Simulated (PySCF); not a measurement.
# C₁₀H₂₄CuN₂ radical: open-shell or spin-flip excitations

What do calculations give for the open-shell or spin-flip excitations of C₁₀H₂₄CuN₂ radical (`C[N]1(C)CC[CH2][Cu]<-12[CH2]CC[N]->2(C)C`)?

Computed with PySCF 2.14.0 and routines of our own; the level stands in each step. Atoms count from 0.

## Step 1: The system as given

37 atoms, charge 0, multiplicity 2; geometry from: GFN2-xTB.

## Step 2: Open-shell or spin-flip excitations: unrestricted TDA B3LYP/def2-SVP Cu:def2-TZVP

What the job is given:

```
{"job": {"kind": "uabs", "xc": "B3LYP", "basis": {"default": "def2-SVP", "Cu": "def2-TZVP"}, "nstates": 15, "tda": true, "pol": false}, "charge": 0, "multiplicity": 2}
Cu    -0.000670     0.000140    -0.135540
C      2.060440     0.189370    -0.174360
C      2.423140     1.653310    -0.456680
C      1.513510     2.548130     0.378580
N      0.106670     2.225120     0.135980
C     -0.721690     2.671480     1.239090
C     -0.357200     2.803550    -1.110150
H      2.484280    -0.075550     0.806480
H      2.569950    -0.441740    -0.914340
H      2.294050     1.875140    -1.518330
H      3.466290     1.874970    -0.202800
H      1.719900     2.354520     1.434270
H      1.705250     3.615890     0.182570
H     -1.763280     2.442100     1.027550
H     -0.627600     3.753840     1.410250
H     -0.428910     2.146090     2.146640
H      0.223740     2.405250    -1.937410
H     -0.267380     3.899890    -1.108430
H     -1.399730     2.537100    -1.266350
C     -2.062030    -0.189370    -0.169740
C     -2.424400    -1.653150    -0.452580
C     -1.512120    -2.548430     0.379410
N     -0.106000    -2.224740     0.133210
C      0.725510    -2.671790     1.233830
C      0.354440    -2.802770    -1.114350
H     -2.484090     0.074500     0.812080
H     -2.573420     0.441900    -0.908620
H     -2.298220    -1.873940    -1.514620
H     -3.466840    -1.875910    -0.195960
H     -1.715230    -2.355510     1.435760
H     -1.703910    -3.616130     0.183280
H      1.766620    -2.442360     1.019320
H      0.631340    -3.753760     1.405110
H      0.435550    -2.146610     2.142370
H     -0.230420    -2.406290    -1.939720
H      0.266650    -3.899610    -1.111350
H      1.395820    -2.534620    -1.274450
```

Method: unrestricted TDA B3LYP/def2-SVP Cu:def2-TZVP, vertical, gas phase, core orbitals frozen in the response.

Run with:

```console
OMP_NUM_THREADS=4 python excited_run.py task.json out
```

This one command runs all jobs of the session in turn.

Log:

```text
coarse grid: 128808 points
cycle   1  E = -2143.2082097338  dE =  2.480e+00  |g| = 3.232e+00  |ddm| = 4.574e+00
cycle   2  E = -2138.0184158070  dE =  5.190e+00  |g| = 6.038e+00  |ddm| = 8.093e+00
cycle   3  E = -2144.9766851740  dE = -6.958e+00  |g| = 9.554e-01  |ddm| = 7.159e+00
cycle   4  E = -2145.1476685195  dE = -1.710e-01  |g| = 2.039e-01  |ddm| = 7.106e-01
cycle   5  E = -2145.1626553207  dE = -1.499e-02  |g| = 1.254e-01  |ddm| = 3.312e-01
cycle   6  E = -2145.1679533531  dE = -5.298e-03  |g| = 5.550e-02  |ddm| = 1.218e-01
cycle   7  E = -2145.1687625468  dE = -8.092e-04  |g| = 2.379e-02  |ddm| = 3.944e-02
cycle   8  E = -2145.1689254325  dE = -1.629e-04  |g| = 7.861e-03  |ddm| = 2.994e-02
cycle   9  E = -2145.1689522263  dE = -2.679e-05  |g| = 2.517e-03  |ddm| = 1.056e-02
cycle  10  E = -2145.1689551095  dE = -2.883e-06  |g| = 7.402e-04  |ddm| = 4.020e-03
final grid: 276032 points
cycle  11  E = -2145.1689439576  dE = -3.432e-07  |g| = 1.438e-03  |ddm| = 4.661e-03
cycle  12  E = -2145.1689406370  dE =  3.321e-06  |g| = 4.588e-03  |ddm| = 3.574e-03
cycle  13  E = -2145.1689445110  dE = -3.874e-06  |g| = 5.576e-04  |ddm| = 2.216e-03
cycle  14  E = -2145.1689446519  dE = -1.409e-07  |g| = 1.210e-04  |ddm| = 6.158e-04
cycle  15  E = -2145.1689446777  dE = -2.580e-08  |g| = 1.041e-04  |ddm| = 3.787e-04
cycle  16  E = -2145.1689446929  dE = -1.513e-08  |g| = 2.745e-05  |ddm| = 3.549e-04
cycle  17  E = -2145.1689446936  dE = -7.603e-10  |g| = 9.517e-06  |ddm| = 6.949e-05
converged SCF energy = -2145.1689446936

<S^2> of the reference = 0.7529 (exact 0.7500)

Excitations
state   eV       nm        f      <S^2>   main configurations
  1   2.0745    597.7   0.06064   0.756   Hb->Lb 0.93  LMCT
  2   2.3460    528.5   0.00023   0.754   H-1b->Lb 0.68, H-7b->Lb 0.18, H-4b->Lb 0.10  MC
  3   2.4202    512.3   0.00549   0.754   H-3b->Lb 0.89  MC
  4   2.4481    506.5   0.00003   0.754   H-5b->Lb 0.84  MC
  5   2.4952    496.9   0.00221   0.754   H-6b->Lb 0.68, H-2b->Lb 0.30  MC
  6   4.2794    289.7   0.00000   0.809   H-4b->Lb 0.39, Ha->La 0.33, H-1b->Lb 0.15, H-7b->Lb 0.08  MC
  7   4.3648    284.1   0.19739   0.774   H-2b->Lb 0.67, H-6b->Lb 0.29  LMCT
  8   4.3736    283.5   0.00043   0.839   Ha->La 0.64, H-4b->Lb 0.13, H-7b->Lb 0.11  LMCT
  9   4.7196    262.7   0.00710   2.447   Hb->L+1b 0.82, H-1a->La 0.14  LMCT
 10   5.0497    245.5   0.00794   0.888   Ha->L+2a 0.94  LMCT
 11   5.1050    242.9   0.03968   1.022   H-1a->La 0.76, Hb->L+1b 0.16  LC
 12   5.1368    241.4   0.00223   0.776   H-7b->Lb 0.57, H-4b->Lb 0.27  LMCT
 13   5.2463    236.3   0.00607   0.898   Ha->L+1a 0.96  LLCT
 14   5.4588    227.1   0.00088   2.179   Hb->L+3b 0.91  LMCT
 15   5.6147    220.8   0.00001   1.846   Hb->L+2b 0.99  LC
```

Wall time 5.8 min (4 threads of Arm Neoverse V2, shared host); peak memory 2.5 GiB.

From this job:

| quantity | value |
| --- | --- |
| ⟨S²⟩ | 0.753 |

Löwdin spin populations:

Cu0 0.56; C1 0.10; C2 0.00; C3 0.00; N4 0.10; C5 0.00; C6 0.00; H7 0.00; H8 0.00; H9 0.00; H10 0.01; H11 0.00; H12 0.00; H13 0.00; H14 0.00; H15 0.00; H16 0.00; H17 0.00; H18 0.00; C19 0.10; C20 0.00; C21 0.00; N22 0.10; C23 0.00; C24 0.00; H25 0.00; H26 0.00; H27 0.00; H28 0.01; H29 0.00; H30 0.00; H31 0.00; H32 0.00; H33 0.00; H34 0.00; H35 0.00; H36 0.00

## Step 3: Open-shell or spin-flip excitations: unrestricted TDA B97-D/pcseg-1 in methanol

Settings changed since step 2:

```diff
@@ -1,2 +1,2 @@
-{"job": {"kind": "uabs", "xc": "B3LYP", "basis": {"default": "def2-SVP", "Cu": "def2-TZVP"}, "nstates": 15, "tda": true, "pol": false}, "charge": 0, "multiplicity": 2}
+{"job": {"kind": "uabs", "xc": "B97-D", "basis": "pcseg-1", "nstates": 4, "tda": true, "solvent": "methanol", "scf": {"guess": "atom", "fallback": true}, "grid": 1}, "charge": 0, "multiplicity": 2}
 Cu    -0.000670     0.000140    -0.135540
```

Level: unrestricted TDA B97-D/pcseg-1, vertical, IEF-PCM methanol (non-equilibrium linear response), core orbitals frozen in the response.

Log:

```text
final grid: 128808 points
cycle   1  E = -2143.1769665132  dE =  4.694e+00  |g| = 2.438e+00  |ddm| = 4.862e+00
cycle   2  E = -2137.4841805142  dE =  5.693e+00  |g| = 3.676e+00  |ddm| = 6.706e+00
cycle   3  E = -2145.3912141781  dE = -7.907e+00  |g| = 6.887e-01  |ddm| = 5.879e+00
cycle   4  E = -2145.4474270090  dE = -5.621e-02  |g| = 5.602e-01  |ddm| = 9.701e-01
cycle   5  E = -2145.5845704091  dE = -1.371e-01  |g| = 9.789e-02  |ddm| = 5.715e-01
cycle   6  E = -2145.5876365991  dE = -3.066e-03  |g| = 6.279e-02  |ddm| = 1.566e-01
cycle   7  E = -2145.5889274903  dE = -1.291e-03  |g| = 3.463e-02  |ddm| = 8.220e-02
cycle   8  E = -2145.5893067807  dE = -3.793e-04  |g| = 6.623e-03  |ddm| = 3.694e-02
cycle   9  E = -2145.5893267108  dE = -1.993e-05  |g| = 2.781e-03  |ddm| = 9.493e-03
cycle  10  E = -2145.5893297094  dE = -2.999e-06  |g| = 5.026e-04  |ddm| = 3.794e-03
cycle  11  E = -2145.5893297573  dE = -4.785e-08  |g| = 4.573e-04  |ddm| = 1.216e-03
cycle  12  E = -2145.5893298612  dE = -1.039e-07  |g| = 1.773e-04  |ddm| = 8.356e-04
cycle  13  E = -2145.5893298724  dE = -1.119e-08  |g| = 1.028e-04  |ddm| = 2.927e-04
cycle  14  E = -2145.5893298772  dE = -4.812e-09  |g| = 3.273e-05  |ddm| = 1.222e-04
cycle  15  E = -2145.5893298774  dE = -1.883e-10  |g| = 2.503e-05  |ddm| = 5.495e-05
converged SCF energy = -2145.5893298774

Static polarisability (au): isotropic 251.591, principal 190.271 254.597 309.905

<S^2> of the reference = 0.7516 (exact 0.7500)

Excitations
state   eV       nm        f      <S^2>   main configurations
  1   1.8391    674.2   0.08497   0.753   Hb->Lb 0.97  LMCT
  2   2.5407    488.0   0.00055   0.753   H-1b->Lb 0.88, H-4b->Lb 0.11  MLCT
  3   2.6250    472.3   0.00855   0.753   H-2b->Lb 0.90, H-3b->Lb 0.09  MLCT
  4   2.6485    468.1   0.00616   0.753   H-3b->Lb 0.90, H-2b->Lb 0.09  MLCT
```

Wall time 2.6 min (4 threads of Arm Neoverse V2, shared host); peak memory 2.5 GiB.

Key values:

| quantity | value |
| --- | --- |
| ⟨S²⟩ | 0.752 |

## Step 4: Results

```
                                                                                                    quantity                        value
lowest and brightest state of nearly pure spin, of 15 (step 2, unrestricted TDA B3LYP/def2-SVP Cu:def2-TZVP)  2.07 eV; 4.36 eV, f = 0.197
   lowest and brightest state of nearly pure spin, of 4 (step 3, unrestricted TDA B97-D/pcseg-1 in methanol)  1.84 eV; 1.84 eV, f = 0.085
```

What this shows: States whose ⟨S²⟩ lies well above the reference's are mixtures of spin states, an artefact of the unrestricted response, and are left out of the summary. The lowest state of nearly pure spin runs from 1.84 to 2.07 eV over the runs. The geometry comes from tight binding, which is rough for metal atoms, and these values hang on it.
